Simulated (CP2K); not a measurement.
# PM3 run of Si4H10 (SMILES [SiH3][SiH]([SiH3])[SiH3])

What is the vertical ionisation energy of Si4H10 at PM3? 

The results are computed with CP2K 2026.2.

9 further runs of the same task are left out: 4 that didn't finish, 5 set aside as unsound or not needed.

## 1. The system as given

Si4H10: 14 atoms, total charge 0, spin state singlet. SMILES: `[SiH3][SiH]([SiH3])[SiH3]`. The shape is that of a PBE0-D4/def2-TZVP optimisation.

Bond lengths: Si1–Si2 2.337 Å, Si2–Si3 2.337 Å, Si2–Si4 2.337 Å, Si1–H5 1.488 Å, Si1–H6 1.488 Å, Si1–H7 1.488 Å, Si2–H8 1.492 Å, Si3–H9 1.488 Å, Si3–H10 1.488 Å, Si3–H11 1.488 Å, Si4–H12 1.488 Å, Si4–H13 1.488 Å, Si4–H14 1.488 Å. Some angles: Si1–Si2–Si3 109.6°, Si1–Si2–Si4 109.6°, Si3–Si2–Si4 109.6°, Si1–Si2–H8 109.3°, Si3–Si2–H8 109.3°, Si4–Si2–H8 109.3°, Si2–Si1–H5 110.8°, Si2–Si1–H6 110.8°, Si2–Si1–H7 109.2°, Si2–Si3–H9 109.2°.

## 2. A single-point energy at PM3

job.inp

```
&GLOBAL
   PROJECT job
   RUN_TYPE ENERGY
   PRINT_LEVEL MEDIUM
&END

&FORCE_EVAL
   METHOD QS
   &DFT
      &QS
         METHOD PM3
         EPS_DEFAULT 1.0E-10
         &SE
            &COULOMB
               CUTOFF [angstrom] 50
               RC_RANGE [angstrom] 0
            &END
            &EXCHANGE
               CUTOFF [angstrom] 50
               RC_RANGE [angstrom] 0
            &END
         &END
      &END
      &POISSON
         PERIODIC NONE
         POISSON_SOLVER ANALYTIC
      &END
      ! SCF settings
      &SCF
         SCF_GUESS ATOMIC
         EPS_SCF 1.0E-06
         MAX_SCF 150
         ADDED_MOS 2
         &DIAGONALIZATION
            ALGORITHM STANDARD
         &END
         &MIXING
            METHOD DIRECT_P_MIXING
            ALPHA 0.4
         &END
      &END
      &PRINT
         &MOMENTS
            PERIODIC F
            REFERENCE COM
            MAX_MOMENT 1
         &END
         &MO ON
            ENERGIES T
            OCCUPATION_NUMBERS T
            NDIGITS 6
            &EACH
               QS_SCF 0
            &END
            ADD_LAST NUMERIC
         &END
         &HIRSHFELD OFF
         &END
      &END
   &END
   ! structure
   &SUBSYS
      ! vacuum box
      &CELL
         ABC 16.7 18.1 16.8
         PERIODIC NONE
      &END
      &COORD
         UNIT bohr
         Si    -2.9982395     0.8499421    -2.7745337
         Si    -0.8271331    -0.0629657     0.9619840
         Si     2.1240522     3.1202024     1.7784024
         Si     1.2472948    -3.9418175     0.5621557
         H     -4.8921230    -1.1488212    -3.3424342
         H     -4.3227674     3.3222708    -2.5808179
         H     -1.1633910     0.9785947    -4.9011748
         H     -2.6636068    -0.2025031     3.0978847
         H      3.9514362     3.2546753    -0.3542670
         H      3.5438223     2.5822163     4.1446607
         H      0.8553467     5.6162471     2.0323815
         H      2.6541770    -4.5684129     2.9142600
         H      3.0778914    -3.7948535    -1.5669231
         H     -0.5867600    -6.0047559     0.0284404
      &END
      &TOPOLOGY
         &CENTER_COORDINATES
         &END
      &END
   &END
&END
```

Launch:

```sh
$ OMP_NUM_THREADS=1 cp2k.psmp -i job.inp > job.out 2>&1
```

The program printed:

```text
CP2K| version string:                                       CP2K version 2026.2
[...]
 GLOBAL| Method name                                                        CP2K
[...]
 GLOBAL| Run type                                                         ENERGY
[...]
                             - Atoms:                                         14
[...]
                             - Spherical basis functions:                     26
[...]
 Number of electrons:                                                         26
[...]
     1 P_Mix/Diag. 0.40E+00    0.0     0.75502789       -11.4000006096 -1.14E+01
[...]
    14 DIIS/Diag.  0.11E-06    0.0     0.00000030       -16.2505880416 -4.50E-12
  *** SCF run converged in    14 steps ***
  Core-core repulsion energy [eV]:                           1151.37059270446593
  Core Hamiltonian energy [eV]:                              -584.21642134330921
  Two-electron integral energy [eV]:                        -2018.71032090970084
  Electronic energy [eV]:                                   -1593.57158179815974
  Total energy [eV]:                                         -442.20098909369375
  Atomic reference energy [eV]:                               443.28056934516161
  Heat of formation [kcal/mol]:                                24.89571399983105
[...]
 SE_DIPOLE| Moment [Debye]          0.04909952       0.00375659      -0.05716342
 SE_DIPOLE| Derivative [a.u.]       0.00000000       0.00000000       0.00000000
 ENERGY| Total FORCE_EVAL ( QS ) energy [hartree]            -16.250588041561514
[...]
```

Run time: 1.4 s. Hardware: 1 thread of Intel Xeon at 2.70GHz, shared host; peak memory 0.19 GiB.

## 3. The doublet cation at the same level

mol.inp

```
&GLOBAL
  PROJECT_NAME mol
  RUN_TYPE ENERGY
  PRINT_LEVEL MEDIUM
&END GLOBAL

&FORCE_EVAL
  METHOD Quickstep
  &DFT
    CHARGE 1
    MULTIPLICITY 2
    SPIN_POLARIZED T
    &QS
      METHOD PM3
      EPS_DEFAULT 1.0E-10
      &SE
        &COULOMB
          CUTOFF [angstrom] 50
          RC_RANGE [angstrom] 0
        &END COULOMB
        &EXCHANGE
          CUTOFF [angstrom] 50
          RC_RANGE [angstrom] 0
        &END EXCHANGE
      &END SE
    &END QS
    ! isolated system
    &POISSON
      PERIODIC NONE
      POISSON_SOLVER ANALYTIC
    &END POISSON
    &SCF
      SCF_GUESS ATOMIC
      EPS_SCF 1.0E-06
      MAX_SCF 150
      ADDED_MOS 2
      &DIAGONALIZATION
        ALGORITHM STANDARD
      &END DIAGONALIZATION
      &MIXING
        METHOD DIRECT_P_MIXING
        ALPHA 0.4
      &END MIXING
    &END SCF
    ! extra output
    &PRINT
      &MOMENTS
        PERIODIC F
        REFERENCE COM
        MAX_MOMENT 1
      &END MOMENTS
      &MO ON
        ENERGIES T
        OCCUPATION_NUMBERS T
        NDIGITS 6
        &EACH
          QS_SCF 0
        &END EACH
        ADD_LAST NUMERIC
      &END MO
      &HIRSHFELD OFF
      &END HIRSHFELD
    &END PRINT
  &END DFT
  &SUBSYS
    &CELL
      ABC 16.7 18.1 16.8
      PERIODIC NONE
    &END CELL
    &COORD
      UNIT bohr
      Si    -2.9982395     0.8499421    -2.7745337
      Si    -0.8271331    -0.0629657     0.9619840
      Si     2.1240522     3.1202024     1.7784024
      Si     1.2472948    -3.9418175     0.5621557
      H     -4.8921230    -1.1488212    -3.3424342
      H     -4.3227674     3.3222708    -2.5808179
      H     -1.1633910     0.9785947    -4.9011748
      H     -2.6636068    -0.2025031     3.0978847
      H      3.9514362     3.2546753    -0.3542670
      H      3.5438223     2.5822163     4.1446607
      H      0.8553467     5.6162471     2.0323815
      H      2.6541770    -4.5684129     2.9142600
      H      3.0778914    -3.7948535    -1.5669231
      H     -0.5867600    -6.0047559     0.0284404
    &END COORD
    &TOPOLOGY
      &CENTER_COORDINATES
      &END CENTER_COORDINATES
    &END TOPOLOGY
  &END SUBSYS
&END FORCE_EVAL
```

Launch:

```sh
$ OMP_NUM_THREADS=1 cp2k.psmp -i mol.inp -o mol.out
```

The program printed:

```text
CP2K| version string:                                       CP2K version 2026.2
[...]
 GLOBAL| Method name                                                        CP2K
[...]
 GLOBAL| Run type                                                         ENERGY
[...]
                             - Atoms:                                         14
[...]
                             - Spherical basis functions:                     26
[...]
 Number of electrons:                                                         13
[...]
     1 P_Mix/Diag. 0.40E+00    0.0     0.37561625       -11.1008835362 -1.11E+01
[...]
    54 DIIS/Diag.  0.16E-06    0.0     0.00000083       -15.9060417664  9.54E-12
  *** SCF run converged in    54 steps ***
  Core-core repulsion energy [eV]:                           1151.37059270446593
  Core Hamiltonian energy [eV]:                              -558.72151652109505
  Two-electron integral energy [eV]:                        -2050.94896865371356
  Electronic energy [eV]:                                   -1584.19600084795184
  Total energy [eV]:                                         -432.82540814348596
  Atomic reference energy [eV]:                               443.28056934516161
  Heat of formation [kcal/mol]:                               241.10176408390430
[...]
 SE_DIPOLE| Moment [Debye]          0.79017745      -1.05749913      -0.34978723
 SE_DIPOLE| Derivative [a.u.]       0.00000000       0.00000000       0.00000000
 ENERGY| Total FORCE_EVAL ( QS ) energy [hartree]            -15.906041766383787
[...]
```

It took 1.5 s on 1 thread of Intel Xeon at 2.70GHz, shared host; peak memory 0.19 GiB.

## 4. Summary of results

Level: PM3.

| quantity | value |
| --- | --- |
| singlet Si4H10: total energy | -16.25059 Eh |
| singlet Si4H10: dipole moment | 0.08 D |
| singlet Si4H10: HOMO energy | -9.50 eV |
| singlet Si4H10: LUMO energy | -1.92 eV |
| singlet Si4H10: HOMO–LUMO gap | 7.58 eV |
| singlet Si4H10: heat of formation | 24.9 kcal/mol |
| doublet cation: total energy | -15.90604 Eh |
| doublet cation: HOMO energy (highest over α and β) | -13.30 eV |
| doublet cation: LUMO energy (lowest over α and β) | -9.25 eV |
| doublet cation: heat of formation | 241.1 kcal/mol |
| vertical ionisation energy (to the doublet cation) | 9.376 eV |

In words: The vertical ionisation energy comes to 9.38 eV (905 kJ/mol).
